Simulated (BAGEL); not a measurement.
# C2H6Zn (dimethylzinc): a chain of runs

We compute the energy (HF/6-31G*), then the energy (NEVPT2(2,2)/6-31G*), then a single-point energy (CASPT2(2,2)/6-31G*) of C2H6Zn (dimethylzinc). 

The results are computed with BAGEL 1.2.2.

**1. The structure to begin with**

The species is C2H6Zn (9 atoms), meant as a singlet with charge 0. As SMILES, `[CH3][Zn][CH3]`. One bond was lengthened or shortened from a relaxed shape.

Bond lengths: C1–Zn2 1.943 Å, Zn2–C3 1.943 Å, C1–H4 1.093 Å, C1–H5 1.257 Å, C1–H6 1.093 Å, C3–H7 1.093 Å, C3–H8 1.093 Å, C3–H9 1.093 Å. Some angles: C1–Zn2–C3 180.0°, Zn2–C1–H4 111.1°, Zn2–C1–H5 111.1°, Zn2–C1–H6 111.1°, Zn2–C3–H7 111.1°, Zn2–C3–H8 111.1°, Zn2–C3–H9 111.1°, H4–C1–H5 107.8°, H4–C1–H6 107.8°, H5–C1–H6 107.8°.

**2. A single-point energy at HF/6-31G(d) (density fitting with svp-jkfit, spherical functions) (run 1)**

hf.json

```json
{ "bagel": [

{
  "title": "molecule",
  "basis": "6-31gs.json",
  "df_basis": "svp-jkfit",
  "angstrom": false,
  "geometry": [
    { "atom": "C", "xyz": [ -1.94888022,  2.34364212, -1.83175689 ] },
    { "atom": "Zn", "xyz": [ -0.16422287, -0.12358431,  0.21859596 ] },
    { "atom": "C", "xyz": [  1.61948962, -2.59118868,  2.26932675 ] },
    { "atom": "H", "xyz": [ -3.59785524,  1.49912351, -2.74638433 ] },
    { "atom": "H", "xyz": [ -0.54367421,  3.21858154, -3.53643347 ] },
    { "atom": "H", "xyz": [ -2.60858361,  3.92931131, -0.68337032 ] },
    { "atom": "H", "xyz": [  0.69975991, -4.43915186,  2.17937579 ] },
    { "atom": "H", "xyz": [  3.56874212, -2.82570369,  1.62568603 ] },
    { "atom": "H", "xyz": [  1.67599243, -2.01142071,  4.25164945 ] }
  ]
},
{
  "title": "hf"
},
{
  "title": "print",
  "file": "orbitals.molden",
  "orbitals": true
}

]}
```

The basis set 6-31G* is read from a file made from the Basis Set Exchange's data (not shown).

Command:

```sh
$ BAGEL_NUM_THREADS=1 BAGEL hf.json > hf.out
```

What it wrote:

```text
* using 1 threads per process

  ===============================================================
  ===============================================================

  *** Geometry ***

  { "atom" : "C", "xyz" : [     -1.948880,      2.343642,     -1.831757 ] },
  { "atom" : "Zn", "xyz" : [     -0.164223,     -0.123584,      0.218596 ] },
  { "atom" : "C", "xyz" : [      1.619490,     -2.591189,      2.269327 ] },
[... 5 lines of this table left out ...]
  { "atom" : "H", "xyz" : [      1.675992,     -2.011421,      4.251649 ] },

  Number of auxiliary basis functions:      522

  Since a DF basis is specified, we compute 2- and 3-index integrals:
    o Being stored without compression. Storage requirement is 0.023 GB

  Number of basis functions:       74
  Number of electrons      :       48

    * METHOD: MOLECULE                             0.30

  *** RHF ***

  === Nuclear Repulsion ===
   164.1368307904

      * DIIS with orbital gradients will be used.

  === RHF iteration (6-31gs.json) ===
      0      -1856.58371657          0.01428800           0.07
      1      -1856.66593716          0.00550191           0.06
      2      -1856.68097267          0.00119122           0.06
[... 10 lines of this table left out ...]
     13      -1856.68193115          0.00000000           0.06
    * SCF iteration converged.

    * Permanent dipole moment:
           (    0.038562,     0.037612,    -0.062913) a.u.

    * METHOD: HF                                   1.09

    * METHOD: PRINT                                0.01

  ===============================================================
```

It took 1.5 s on 1 thread of Arm Neoverse V1, shared host; peak memory 0.15 GiB.

**3. The energy at NEVPT2(2,2)/6-31G(d) (density fitting with svp-jkfit, spherical functions) (run 2)**

input.json

```json
{ "bagel": [

{
  "title": "molecule",
  "basis": "6-31gs.json",
  "df_basis": "svp-jkfit",
  "angstrom": false,
  "geometry": [
    { "atom": "C", "xyz": [ -1.94888022,  2.34364212, -1.83175689 ] },
    { "atom": "Zn", "xyz": [ -0.16422287, -0.12358431,  0.21859596 ] },
    { "atom": "C", "xyz": [  1.61948962, -2.59118868,  2.26932675 ] },
    { "atom": "H", "xyz": [ -3.59785524,  1.49912351, -2.74638433 ] },
    { "atom": "H", "xyz": [ -0.54367421,  3.21858154, -3.53643347 ] },
    { "atom": "H", "xyz": [ -2.60858361,  3.92931131, -0.68337032 ] },
    { "atom": "H", "xyz": [  0.69975991, -4.43915186,  2.17937579 ] },
    { "atom": "H", "xyz": [  3.56874212, -2.82570369,  1.62568603 ] },
    { "atom": "H", "xyz": [  1.67599243, -2.01142071,  4.25164945 ] }
  ]
},
{
  "title": "hf"
},
{
  "title": "nevpt2",
  "nstate": 1,
  "nact": 2,
  "nclosed": 23,
  "active": [22, 29],
  "maxiter": 200,
  "natocc": true,
  "ncore": 7
},
{
  "title": "print",
  "file": "orbitals.molden",
  "orbitals": true
}

]}
```

The basis set 6-31G* is read from a file made from the Basis Set Exchange's data (not shown).

Command:

```sh
$ BAGEL_NUM_THREADS=1 BAGEL input.json > input.out
```

What it wrote:

```text
* using 1 threads per process

  ===============================================================
  ===============================================================

  *** Geometry ***

  { "atom" : "C", "xyz" : [     -1.948880,      2.343642,     -1.831757 ] },
  { "atom" : "Zn", "xyz" : [     -0.164223,     -0.123584,      0.218596 ] },
  { "atom" : "C", "xyz" : [      1.619490,     -2.591189,      2.269327 ] },
[... 5 lines of this table left out ...]
  { "atom" : "H", "xyz" : [      1.675992,     -2.011421,      4.251649 ] },

[... 23 lines left out ...]
    * SCF iteration converged.
[... 1 line left out ...]
    * Permanent dipole moment:
[... 28 lines left out ...]
    * Second-order optimization converged. *
[... 9 lines left out ...]
     * ci vector, state   0, <S^2> = 0.0000
       2.     0.9927060175
       .2    -0.1205602043

  === DF-NEVPT2 calculation ===

    * 3-index integral transformation done
    * assembly done

      NEVPT2 correlation energy:   -0.5631155146      0.17

          (+0)     -0.5169164630
          (+0)'    -0.0155411093
          (+1)     -0.0042797450
          (+1)'    -0.0000000000
          (+2)     -0.0002671916
          (-1)     -0.0215535492
          (-1)'     0.0000000000
          (-2)     -0.0045574565

      NEVPT2 total energy:       -1857.2648570552

    * METHOD: NEVPT2                               3.60

    * METHOD: PRINT                                0.01

  ===============================================================
```

It took 5.1 s on 1 thread of Arm Neoverse V1, shared host; peak memory 0.15 GiB.

**4. A single-point energy at CASPT2(2,2)/6-31G(d) (density fitting with svp-jkfit, spherical functions) (run 3)**

input.json, as its differences from that of step 3:

```diff
@@ -6,3 +6,2 @@
   "df_basis": "svp-jkfit",
-  "angstrom": false,
   "geometry": [
@@ -23,3 +22,3 @@
 {
-  "title": "nevpt2",
+  "title": "casscf",
   "nstate": 1,
@@ -29,4 +28,3 @@
   "maxiter": 200,
-  "natocc": true,
-  "ncore": 7
+  "natocc": true
 },
@@ -36,2 +34,12 @@
   "orbitals": true
+},
+{
+  "title": "smith",
+  "method": "caspt2",
+  "ms": true,
+  "xms": true,
+  "sssr": true,
+  "shift": 0.2,
+  "shift_imag": true,
+  "ncore": 7
 }
```

The basis set 6-31G* is read from a file made from the Basis Set Exchange's data (not shown).

Command:

```sh
$ BAGEL_NUM_THREADS=1 BAGEL input.json > input.out
```

What it wrote:

```text
* using 1 threads per process

  ===============================================================
  ===============================================================

  *** Geometry ***

  { "atom" : "C", "xyz" : [     -1.948880,      2.343642,     -1.831757 ] },
  { "atom" : "Zn", "xyz" : [     -0.164223,     -0.123584,      0.218596 ] },
  { "atom" : "C", "xyz" : [      1.619490,     -2.591189,      2.269327 ] },
[... 5 lines of this table left out ...]
  { "atom" : "H", "xyz" : [      1.675992,     -2.011421,      4.251649 ] },

[... 25 lines left out ...]
    * Permanent dipole moment:
[... 37 lines left out ...]
     * ci vector, state   0, <S^2> = 0.0000
[... 21 lines left out ...]
       #      aibj      arbs      arbi      airj      risj      airs      arst      rist         Etot      error   time
[... 9 lines left out ...]
      ------------------------------------------------------------------------------------------------------------------

    * CASPT2 energy : state  0    -1857.2666804174
        w/o shift correction      -1857.2645977705
        reference weight              0.8700205405

    * METHOD: SMITH                                0.70

  ===============================================================
```

It took 5.4 s on 1 thread of Arm Neoverse V1, shared host; peak memory 0.21 GiB.

**5. What came out**

| quantity | value |
| --- | --- |
| run 1, HF/6-31G*: total energy | -1856.68193 Eh |
| run 1, HF/6-31G*: dipole moment | 0.21 D |
| run 1, HF/6-31G*: HOMO energy | -9.68 eV |
| run 1, HF/6-31G*: LUMO energy | 2.47 eV |
| run 1, HF/6-31G*: HOMO–LUMO gap | 12.15 eV |
| run 2, NEVPT2(2,2)/6-31G*: total energy | -1857.26486 Eh |
| run 3, CASPT2(2,2)/6-31G*: total energy | -1857.26668 Eh |
